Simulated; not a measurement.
**C4H11NSi: molecular dynamics**

Aim: follow the molecule's vibrations and see whether its bonds hold. The start is relaxed first. Runs: 187 steps of 0.5 fs under a Nosé-Hoover thermostat, set from 400 K to 100 K by a schedule; 120 steps of 4 fs under a Nosé-Hoover thermostat at 400 K. SMILES of the start: CC=C(N)[SiH2]C.

Method: RKS PBE-D4/STO-3G.

## 1. The starting structure

Bond lengths (14 of 16 bonds, heavy atoms first): C1–C2 1.501 Å, C2–C3 1.317 Å, C3–N4 1.471 Å, C3–Si5 1.920 Å, Si5–C6 1.868 Å, C1–H7 1.070 Å, C1–H8 1.147 Å, C1–H9 1.020 Å, C2–H10 1.097 Å, N4–H11 1.027 Å, N4–H12 0.998 Å, Si5–H13 1.439 Å, Si5–H14 1.527 Å, C6–H15 1.084 Å. Angles (14 of 27 angles, heavy atoms first): C1–C2–C3 125.0°, C2–C3–N4 127.2°, C2–C3–Si5 120.4°, N4–C3–Si5 112.4°, C3–Si5–C6 111.0°, C1–C2–H10 116.9°, C3–C2–H10 118.1°, C2–C1–H7 109.3°, C2–C1–H8 105.3°, C2–C1–H9 114.3°, C3–N4–H11 106.5°, C3–N4–H12 113.2°, C3–Si5–H13 109.9°, C3–Si5–H14 109.0°.

The coordinates stand in the first input below.

## 2. Preparing the start

input.yaml

```yaml
crystal:
  periodic: [false, false, false]
  atoms:
    - { symbol: C, position_ang: [-1.2657, -1.6094, -1.7165] }
    - { symbol: C, position_ang: [-1.002, -0.7119, -0.5424] }
    - { symbol: C, position_ang: [0.1821, -0.4944, -0.0089] }
    - { symbol: "N", position_ang: [1.4692, -1.0604, -0.4401] }
    - { symbol: Si, position_ang: [0.3685, 0.6866, 1.4938] }
    - { symbol: C, position_ang: [0.531, 2.4614, 0.9345] }
    - { symbol: H, position_ang: [-1.9362, -2.3898, -1.4216] }
    - { symbol: H, position_ang: [-1.8091, -0.9524, -2.4832] }
    - { symbol: H, position_ang: [-0.4243, -1.9667, -2.169] }
    - { symbol: H, position_ang: [-1.8705, -0.2141, -0.0938] }
    - { symbol: H, position_ang: [1.2519, -1.9236, -0.9519] }
    - { symbol: H, position_ang: [2.1133, -1.1885, 0.3114] }
    - { symbol: H, position_ang: [1.5183, 0.3102, 2.2735] }
    - { symbol: H, position_ang: [-0.8613, 0.5483, 2.3891] }
    - { symbol: H, position_ang: [-0.346, 2.7407, 0.3618] }
    - { symbol: H, position_ang: [1.4202, 2.6062, 0.3195] }
    - { symbol: H, position_ang: [0.6416, 3.1574, 1.784] }
basis:
  gaussian: { orbitals: STO-3G }
hamiltonian:
  xc: pbe
  dispersion: d4
relax:
  f_tol: 0.02
  max_steps: 40
scf:
  lower_state_search: "off"
```

The run is started by

```bash
> dft run input.yaml --threads 1 --pin off --max-ram 2048MiB --backend cpu --events-out ev --progress --plain --runs-dir out
```

Output, cut to the lines that bear on the results:

```text
Warning: RAYON_NUM_THREADS=1 ignored (pool sized by the plan → 1); use --threads N
[...]
Functional definition: PBE
[...]
657 factors; integrals over basis functions are off by at most 1.2e-5 eV
[...]
mean field -13519.64679553 eV, -496.8378557900 hartree, gradient 3.7e-6 eV, S^2 0.000000; 0 other end points of the search recorded, 0 dependent functions left out
[...]
reference -13519.64682643 eV, -496.8378569256 hartree; 28, 28 occupied and 17, 17 virtual orbitals, 657 factors
relax step   1: F+E_penalty+E_count = -13520.01743243 eV  Δ(F+E_penalty+E_count) = +0.000e0 eV  max|allowed force component| = 3.795e0 eV/Å  Δτ_max = 0.0000 Å  (14 SCF iters, accepted)
[...]
relax step   4: F+E_penalty+E_count = -13520.66860980 eV  Δ(F+E_penalty+E_count) = -1.023e-2 eV  max|allowed force component| = 1.746e-1 eV/Å  Δτ_max = 0.0578 Å  (18 SCF iters, accepted)
[...]
relax step   7: F+E_penalty+E_count = -13520.67733560 eV  Δ(F+E_penalty+E_count) = -3.517e-3 eV  max|allowed force component| = 6.916e-2 eV/Å  Δτ_max = 0.0646 Å  (18 SCF iters, accepted)
[...]
relax step  10: F+E_penalty+E_count = -13520.68690203 eV  Δ(F+E_penalty+E_count) = -4.513e-3 eV  max|allowed force component| = 9.470e-2 eV/Å  Δτ_max = 0.1187 Å  (17 SCF iters, accepted)
[...]
relax step  13: F+E_penalty+E_count = -13520.68877218 eV  Δ(F+E_penalty+E_count) = -2.512e-4 eV  max|allowed force component| = 5.116e-2 eV/Å  Δτ_max = 0.0654 Å  (18 SCF iters, accepted)
[...]
Atom 2 at     0.128491    -0.434202     0.049699 Å, force    -0.003488    -0.002610    -0.005849 eV/Å
Atom 3 at     1.385170    -0.715689    -0.635798 Å, force     0.002742    -0.000483     0.003801 eV/Å
Atom 4 at     0.272910     0.708826     1.532838 Å, force    -0.011971     0.009131    -0.004061 eV/Å
Atom 5 at     0.659337     2.470418     0.996520 Å, force     0.010376    -0.004047     0.000112 eV/Å
Atom 6 at    -2.209490    -2.335405    -1.542663 Å, force     0.019368     0.013706    -0.005232 eV/Å
Atom 7 at    -1.418692    -1.127250    -2.597660 Å, force     0.000010    -0.013243     0.018736 eV/Å
Atom 8 at    -0.442775    -2.411311    -1.829756 Å, force    -0.018181     0.012298     0.004662 eV/Å
Atom 9 at    -1.994910    -0.471183     0.055422 Å, force     0.005392    -0.007341    -0.002675 eV/Å
Atom 10 at     1.264715    -1.559719    -1.268613 Å, force    -0.003736    -0.007347    -0.003886 eV/Å
Atom 11 at     2.122952    -0.993185     0.076602 Å, force     0.003284     0.005083     0.002551 eV/Å
Atom 12 at     1.344672     0.221675     2.394039 Å, force     0.000750     0.001482    -0.002737 eV/Å
Atom 13 at    -0.980354     0.672933     2.272584 Å, force     0.001530    -0.002536     0.002906 eV/Å
Atom 14 at    -0.145019     2.877890     0.362455 Å, force    -0.003079    -0.000235     0.001039 eV/Å
Atom 15 at     1.595691     2.508893     0.415917 Å, force     0.001864    -0.000443    -0.002287 eV/Å
Atom 16 at     0.773179     3.135223     1.869176 Å, force    -0.001625     0.001598     0.004597 eV/Å
Dipole moment:     0.121603    -0.187118     0.103771 e Å
Checks for a lower state left out: stability, starts, cluster_reference, orbital_swaps, neighbouring_geometries, increment
```

It took 48 s on 1 thread of Arm Neoverse V1, shared host; peak memory 0.12 GiB.

The steps of the relaxation:

| step | energy from step 1 (eV) | largest force component (eV/Å) |
| --- | --- | --- |
| 1 | 0.0000 | 3.7954 |
| 2 | -0.6107 | 0.7724 |
| 3 | -0.6410 | 0.2092 |
| 4 | -0.6512 | 0.1746 |
| 5 | -0.6537 | 0.0836 |
| 6 | -0.6564 | 0.0892 |
| 7 | -0.6599 | 0.0692 |
| 8 | -0.6624 | 0.1573 |
| 9 | -0.6650 | 0.1316 |
| 10 | -0.6695 | 0.0947 |
| 11x | -0.6690 | 0.1368 |
| 12 | -0.6711 | 0.0522 |
| 13 | -0.6713 | 0.0512 |
| 14 | -0.6721 | 0.0275 |
| 15 | -0.6721 | 0.0194 |

Step 1 is the start. 1 step was tried and not accepted (marked x).

After: Bond lengths (14 of 16 bonds, heavy atoms first): C1–C2 1.529 Å, C2–C3 1.363 Å, C3–N4 1.459 Å, C3–Si5 1.878 Å, Si5–C6 1.882 Å, C1–H7 1.108 Å, C1–H8 1.112 Å, C1–H9 1.110 Å, C2–H10 1.103 Å, N4–H11 1.062 Å, N4–H12 1.062 Å, Si5–H13 1.459 Å, Si5–H14 1.456 Å, C6–H15 1.102 Å. Angles (14 of 27 angles, heavy atoms first): C1–C2–C3 125.7°, C2–C3–N4 122.5°, C2–C3–Si5 122.0°, N4–C3–Si5 115.0°, C3–Si5–C6 111.1°, C1–C2–H10 115.7°, C3–C2–H10 118.6°, C2–C1–H7 110.6°, C2–C1–H8 111.9°, C2–C1–H9 111.9°, C3–N4–H11 109.6°, C3–N4–H12 109.5°, C3–Si5–H13 108.6°, C3–Si5–H14 108.7°.

## 3. Run 1

187 steps of 0.5 fs under a Nosé-Hoover thermostat, set from 400 K to 100 K by a schedule, from the relaxed start.

input.yaml

```yaml
crystal:
  periodic: [false, false, false]
  atoms:
    - { symbol: C, position_ang: [-1.295851, -1.721057, -1.665887] }
    - { symbol: C, position_ang: [-1.079025, -0.827258, -0.444673] }
    - { symbol: C, position_ang: [0.128491, -0.434202, 0.049699] }
    - { symbol: "N", position_ang: [1.38517, -0.715689, -0.635798] }
    - { symbol: Si, position_ang: [0.27291, 0.708826, 1.532838] }
    - { symbol: C, position_ang: [0.659337, 2.470418, 0.99652] }
    - { symbol: H, position_ang: [-2.20949, -2.335405, -1.542663] }
    - { symbol: H, position_ang: [-1.418692, -1.12725, -2.59766] }
    - { symbol: H, position_ang: [-0.442775, -2.411311, -1.829756] }
    - { symbol: H, position_ang: [-1.99491, -0.471183, 0.055422] }
    - { symbol: H, position_ang: [1.264715, -1.559719, -1.268613] }
    - { symbol: H, position_ang: [2.122952, -0.993185, 0.076602] }
    - { symbol: H, position_ang: [1.344672, 0.221675, 2.394039] }
    - { symbol: H, position_ang: [-0.980354, 0.672933, 2.272584] }
    - { symbol: H, position_ang: [-0.145019, 2.87789, 0.362455] }
    - { symbol: H, position_ang: [1.595691, 2.508893, 0.415917] }
    - { symbol: H, position_ang: [0.773179, 3.135223, 1.869176] }
basis:
  gaussian: { orbitals: STO-3G }
hamiltonian:
  xc: pbe
  dispersion: d4
md:
  timestep: 0.5
  n_steps: 187
  ensemble: nvt_nose_hoover
  temperature: 400.0
  initial_velocities: maxwell_boltzmann
  seed: 736475
  nose_hoover: { tau: 20.0, chain_length: 5 }
  temperature_schedule:
    - { n_steps: 46, end_temperature: 400.0 }
    - { n_steps: 140, end_temperature: 100.0 }
scf:
  lower_state_search: "off"
```

The run is started by

```bash
> dft run input.yaml --threads 1 --pin off --max-ram 2048MiB --backend cpu --events-out ev --progress --plain --runs-dir out
```

Output, cut to the lines that bear on the results:

```text
Warning: RAYON_NUM_THREADS=1 ignored (pool sized by the plan → 1); use --threads N
[...]
[... 1 set-up line as earlier in the session ...]
[...]
658 factors; integrals over basis functions are off by at most 1.3e-5 eV
[...]
mean field -13520.31958627 eV, -496.8625803935 hartree, gradient 9.5e-6 eV, S^2 0.000000; 0 other end points of the search recorded, 0 dependent functions left out
[...]
reference -13520.31961689 eV, -496.8625815188 hartree; 28, 28 occupied and 17, 17 virtual orbitals, 658 factors
md step     0: t =     0.00 fs  T =   400.0 K (target 400.0 K)  F+E_penalty+E_count = -13520.68951772 eV  E_kin = 0.775560 eV  conserved = -13519.91395772 eV  (13 SCF iters)
[...]
md step    13: t =     6.50 fs  T =   205.3 K (target 400.0 K)  F+E_penalty+E_count = -13520.30006791 eV  E_kin = 0.398060 eV  conserved = -13519.91172004 eV  (19 SCF iters, 3 dispersion substeps)
[...]
md step    26: t =    13.00 fs  T =   215.5 K (target 400.0 K)  F+E_penalty+E_count = -13520.26985903 eV  E_kin = 0.417737 eV  conserved = -13519.91143189 eV  (19 SCF iters, 3 dispersion substeps)
[...]
md step    39: t =    19.50 fs  T =   347.5 K (target 400.0 K)  F+E_penalty+E_count = -13520.42571424 eV  E_kin = 0.673722 eV  conserved = -13519.91319780 eV  (19 SCF iters, 3 dispersion substeps)
[...]
md step    52: t =    26.00 fs  T =   320.7 K (target 388.2 K)  F+E_penalty+E_count = -13520.25192085 eV  E_kin = 0.621871 eV  conserved = -13519.91168812 eV  (19 SCF iters, 3 dispersion substeps)
md step    53: t =    26.50 fs  T =   314.4 K (target 386.1 K)  F+E_penalty+E_count = -13520.23232091 eV  E_kin = 0.609596 eV  conserved = -13519.91117213 eV  (19 SCF iters, 3 dispersion substeps)
```

## 4. The output, continued: dynamics from the start

The log, continued, cut to the lines that bear on the results:

```text
md step    54: t =    27.00 fs  T =   312.1 K (target 383.9 K)  F+E_penalty+E_count = -13520.22093797 eV  E_kin = 0.605050 eV  conserved = -13519.91076642 eV  (19 SCF iters, 3 dispersion substeps)
[...]
md step    73: t =    36.50 fs  T =   363.3 K (target 343.2 K)  F+E_penalty+E_count = -13520.23995927 eV  E_kin = 0.704362 eV  conserved = -13519.91101544 eV  (19 SCF iters, 3 dispersion substeps)
[...]
md step    92: t =    46.00 fs  T =   350.4 K (target 302.5 K)  F+E_penalty+E_count = -13520.20992029 eV  E_kin = 0.679394 eV  conserved = -13519.91137076 eV  (18 SCF iters, 3 dispersion substeps)
[...]
md step   111: t =    55.50 fs  T =   335.2 K (target 261.8 K)  F+E_penalty+E_count = -13520.21975335 eV  E_kin = 0.649883 eV  conserved = -13519.91137248 eV  (19 SCF iters, 3 dispersion substeps)
[...]
md step   128: t =    64.00 fs  T =   350.7 K (target 225.4 K)  F+E_penalty+E_count = -13520.37864277 eV  E_kin = 0.680034 eV  conserved = -13519.91229859 eV  (19 SCF iters, 3 dispersion substeps)
md step   129: t =    64.50 fs  T =   341.6 K (target 223.2 K)  F+E_penalty+E_count = -13520.37184641 eV  E_kin = 0.662364 eV  conserved = -13519.91205355 eV  (19 SCF iters, 3 dispersion substeps)
```

## 5. More of the same log: dynamics from the start

Output, continued, cut to the lines that bear on the results:

```text
md step   130: t =    65.00 fs  T =   330.7 K (target 221.1 K)  F+E_penalty+E_count = -13520.36150634 eV  E_kin = 0.641260 eV  conserved = -13519.91170488 eV  (19 SCF iters, 3 dispersion substeps)
[...]
md step   144: t =    72.00 fs  T =   220.9 K (target 191.1 K)  F+E_penalty+E_count = -13520.29227855 eV  E_kin = 0.428330 eV  conserved = -13519.91188659 eV  (19 SCF iters, 3 dispersion substeps)
[...]
md step   158: t =    79.00 fs  T =   245.6 K (target 161.1 K)  F+E_penalty+E_count = -13520.40917760 eV  E_kin = 0.476257 eV  conserved = -13519.91275106 eV  (19 SCF iters, 3 dispersion substeps)
[...]
md step   172: t =    86.00 fs  T =   188.4 K (target 131.1 K)  F+E_penalty+E_count = -13520.36419721 eV  E_kin = 0.365248 eV  conserved = -13519.91183486 eV  (19 SCF iters, 3 dispersion substeps)
[...]
Atom 9 at    -1.820521    -0.044041    -0.073549 Å, force     0.232217     0.209827     0.077058 eV/Å
Atom 10 at     1.114387    -2.017299    -0.980237 Å, force     0.125766     0.081602    -0.075827 eV/Å
Atom 11 at     2.054566    -1.542183     0.346148 Å, force    -0.645702     0.498092    -0.612114 eV/Å
Atom 12 at     2.029150     0.649815     1.603166 Å, force    -0.176123     0.396250     0.147017 eV/Å
Atom 13 at    -0.036953     0.202771     2.635176 Å, force    -0.174624     0.097314     0.474006 eV/Å
Atom 14 at    -1.178758     2.472940     0.738253 Å, force     0.506617    -0.245059     0.437397 eV/Å
Atom 15 at     0.424211     2.962792     0.198768 Å, force     0.174003    -0.497413    -0.216847 eV/Å
Atom 16 at     0.048397     3.199332     1.861402 Å, force    -0.313399    -0.595596     0.099221 eV/Å
Dipole moment:     0.008140    -0.140576     0.145581 e Å
Checks for a lower state left out: stability, starts, cluster_reference, orbital_swaps, neighbouring_geometries, increment
```

Wall time 9.2 min (1 thread of Arm Neoverse V1, shared host); peak memory 0.09 GiB.

## 6. Frames and traces

The trajectory, every 10 steps (energies from step 0):

| time (fs) | T (K) | potential energy change (meV/atom) | conserved energy change (meV/atom) |
| --- | --- | --- | --- |
| 0.0 | 400 | 0.0 | 0.00 |
| 5.0 | 247 | 17.8 | 0.07 |
| 10.0 | 257 | 18.1 | 0.03 |
| 15.0 | 241 | 23.2 | 0.08 |
| 20.0 | 357 | 15.1 | 0.04 |
| 25.0 | 330 | 23.7 | 0.10 |
| 30.0 | 390 | 20.7 | 0.09 |
| 35.0 | 374 | 24.8 | 0.13 |
| 40.0 | 403 | 22.5 | 0.12 |
| 45.0 | 375 | 25.5 | 0.12 |
| 50.0 | 309 | 32.1 | 0.13 |
| 55.0 | 329 | 28.5 | 0.14 |
| 60.0 | 383 | 19.1 | 0.13 |
| 65.0 | 331 | 19.3 | 0.13 |
| 70.0 | 274 | 19.2 | 0.11 |
| 75.0 | 187 | 25.3 | 0.13 |
| 80.0 | 236 | 17.0 | 0.10 |
| 85.0 | 191 | 19.4 | 0.12 |
| 90.0 | 212 | 13.7 | 0.08 |
| 93.5 | 176 | 15.2 | 0.07 |

time (fs), T (K) and a bar:
```
      0.0        400 ##############################
      4.0        260 ###########
      8.0        199 ###
     12.0        223 ######
     16.5        241 #########
     20.5        357 ########################
     24.5        330 #####################
     28.5        347 #######################
     32.5        380 ###########################
     36.5        363 #########################
     40.5        395 #############################
     44.5        384 ############################
     49.0        327 ####################
     53.0        296 ################
     57.0        368 ##########################
     61.0        357 ########################
     65.0        331 #####################
     69.0        312 ##################
     73.0        212 #####
     77.0        215 #####
     81.5        226 #######
     85.5        187 ##
     89.5        216 #####
     93.5        176
```

## 7. Positions and forces

Positions (Å) and forces (eV/Å):

```xyz
17
time_fs=15.5 T=243 dE=0.3977
C    -1.298   -1.672   -1.627   -0.216   -0.993   -0.798
C    -1.053   -0.696   -0.485   -0.512   -1.214   -0.148
C     0.154   -0.517    0.101    0.387    1.154   -0.697
N     1.388   -0.755   -0.627    0.714   -1.502   -0.439
Si    0.296    0.672    1.511    1.302    0.936    0.505
C     0.552    2.523    0.986   -0.089   -1.932    0.052
H    -2.332   -2.054   -1.646   -0.419    0.313    0.288
H    -1.146   -1.272   -2.661    0.377    0.032    0.406
H    -0.707   -2.622   -1.515    0.235    0.711   -0.174
H    -1.950   -0.335    0.022   -0.309    0.223    0.199
H     1.348   -1.690   -1.185   -0.338    0.907    0.296
H     2.189   -0.943    0.051   -0.137    0.176    0.202
H     1.490    0.255    2.263   -0.272    0.142   -0.026
H    -0.859    0.477    2.338   -0.464    0.132    0.339
H    -0.318    2.787    0.351    0.202    0.650    0.530
H     1.450    2.554    0.352    0.105    0.131   -0.101
H     0.744    3.143    1.885   -0.567    0.135   -0.437
17
time_fs=31.0 T=391 dE=0.3609
C    -1.338   -1.649   -1.635   -1.110    0.886   -0.035
C    -1.058   -0.691   -0.476   -0.598    0.572    0.261
C     0.187   -0.414    0.008    0.429   -0.430    0.825
N     1.427   -0.877   -0.592   -0.421    0.973    0.104
Si    0.362    0.689    1.532    0.134   -0.570   -0.443
C     0.395    2.429    0.971    1.225    2.242    0.237
H    -2.436   -1.653   -1.923    1.107   -0.056    0.323
H    -0.751   -1.319   -2.504    0.108   -0.221   -0.523
H    -1.032   -2.659   -1.348    0.097   -0.695   -0.132
H    -1.934   -0.132   -0.044    0.664   -0.611   -0.200
H     1.336   -1.707   -1.194   -0.469   -0.943   -0.801
H     2.220   -1.079    0.057    0.098    0.159    0.680
H     1.595    0.429    2.284   -0.173   -0.137   -0.205
H    -0.769    0.593    2.435   -0.121   -0.337    0.026
H    -0.487    2.837    0.473   -0.580   -0.308   -0.110
H     1.251    2.738    0.336   -0.113   -0.648   -0.065
H     0.551    3.046    1.875   -0.277    0.125    0.057
17
time_fs=47.0 T=332 dE=0.5128
C    -1.356   -1.602   -1.680    1.610   -1.121    1.976
C    -1.019   -0.675   -0.471    1.141   -0.626   -0.949
C     0.226   -0.365   -0.008   -0.782   -0.581    0.373
N     1.428   -0.980   -0.576    0.765   -0.491    0.846
Si    0.436    0.695    1.535   -0.759   -0.098    0.304
C     0.260    2.502    1.002   -1.601   -0.368   -0.782
H    -2.256   -1.190   -2.092   -1.168    0.037   -1.051
H    -0.525   -1.649   -2.420   -0.385    0.321   -0.020
H    -1.513   -2.686   -1.333   -0.177    1.266   -0.402
H    -1.871   -0.259    0.036   -0.964    0.571    0.348
H     1.099   -1.874   -1.063    0.146    0.139   -0.010
H     1.951   -1.362    0.306   -0.162    0.358   -1.067
H     1.699    0.324    2.139    0.285    0.164    0.114
H    -0.649    0.232    2.444    0.520    0.525   -0.312
H    -0.769    2.559    0.552    0.634   -0.161   -0.074
H     0.961    2.694    0.181    0.233    0.218   -0.091
H     0.240    3.359    1.681    0.662   -0.152    0.796
17
time_fs=62.5 T=354 dE=0.3372
C    -1.365   -1.527   -1.676    0.134    0.183   -2.013
C    -1.000   -0.653   -0.512   -0.165    1.181    1.465
C     0.241   -0.450    0.058   -0.527   -0.793   -0.664
N     1.430   -1.073   -0.549   -0.976    0.668   -0.415
Si    0.495    0.706    1.523   -0.842    0.707   -0.557
C     0.093    2.531    0.977    0.899   -1.853    1.548
H    -2.013   -0.981   -2.440    0.704   -0.401    0.760
H    -0.490   -1.938   -2.226   -0.021    0.395    0.019
H    -1.924   -2.415   -1.398   -0.774   -0.681    0.583
H    -1.895   -0.128   -0.069    0.838   -0.280   -0.212
H     1.093   -1.911   -1.115    0.440    0.092    0.317
H     2.072   -1.407    0.207    0.378   -0.439    0.378
H     1.873    0.579    1.991   -0.091    0.084   -0.014
H    -0.430    0.338    2.610    0.311    0.032   -0.263
H    -0.949    2.636    0.655   -0.057    0.041   -0.302
H     0.830    2.790    0.196   -0.336    0.544    0.166
H     0.233    3.076    1.938    0.086    0.520   -0.795
17
time_fs=78.0 T=240 dE=0.3014
C    -1.367   -1.485   -1.701   -0.743   -0.143    0.616
C    -0.998   -0.593   -0.496    0.770   -0.843   -0.459
C     0.234   -0.572    0.099    0.271    1.240   -0.153
N     1.430   -1.126   -0.512   -0.581    0.745    0.229
Si    0.522    0.744    1.470    1.113   -0.985   -0.030
C     0.015    2.456    1.041   -0.489    0.876   -1.273
H    -1.651   -0.904   -2.589   -0.222    0.528   -0.269
H    -0.525   -2.114   -2.047   -0.065   -0.220    0.351
H    -2.267   -2.130   -1.457    0.816    0.283   -0.195
H    -1.751    0.081   -0.083   -0.616   -0.031    0.031
H     1.239   -1.927   -1.165    0.038   -0.282    0.158
H     2.148   -1.368    0.210    0.284   -0.479    0.134
H     1.946    0.866    1.807   -0.175   -0.397   -0.103
H    -0.170    0.392    2.687   -0.233   -0.265    0.217
H    -1.030    2.494    0.694   -0.162    0.123    0.275
H     0.595    2.908    0.217    0.175   -0.290    0.024
H     0.146    3.130    1.890   -0.181    0.141    0.449
17
time_fs=93.5 T=176 dE=0.2579
C    -1.382   -1.433   -1.703    1.114    0.219   -0.135
C    -0.969   -0.609   -0.495   -1.032    0.231    0.158
C     0.238   -0.514    0.103    0.423   -0.007   -0.462
N     1.436   -1.143   -0.458    0.483   -0.738    0.422
Si    0.576    0.723    1.438    0.175    0.532    0.061
C    -0.100    2.465    1.036    0.063    0.578   -0.124
H    -1.333   -0.802   -2.624   -0.122   -0.243    0.109
H    -0.665   -2.277   -1.842   -0.590   -0.032   -0.137
H    -2.418   -1.763   -1.557   -0.243   -0.484   -0.221
H    -1.821   -0.044   -0.073    0.232    0.210    0.077
H     1.114   -2.017   -0.980    0.126    0.082   -0.076
H     2.055   -1.542    0.346   -0.646    0.498   -0.612
H     2.029    0.650    1.603   -0.176    0.396    0.147
H    -0.037    0.203    2.635   -0.175    0.097    0.474
H    -1.179    2.473    0.738    0.507   -0.245    0.437
H     0.424    2.963    0.199    0.174   -0.497   -0.217
H     0.048    3.199    1.861   -0.313   -0.596    0.099
```

On run 1: Under a schedule from 400 to 100 K over 94 fs, the atoms average 200 K over the last tenth of the run. Such a rate, of order 10^16 K/s, is far beyond any furnace or quench, and the atoms lag the set-point. The conserved energy strays from its start by at most 0.19 meV/atom, 0.6 % of the mean kinetic energy, which is good for a step of 0.5 fs. The bonding pattern survives the run.

(Part 1 of 2 ends here.)
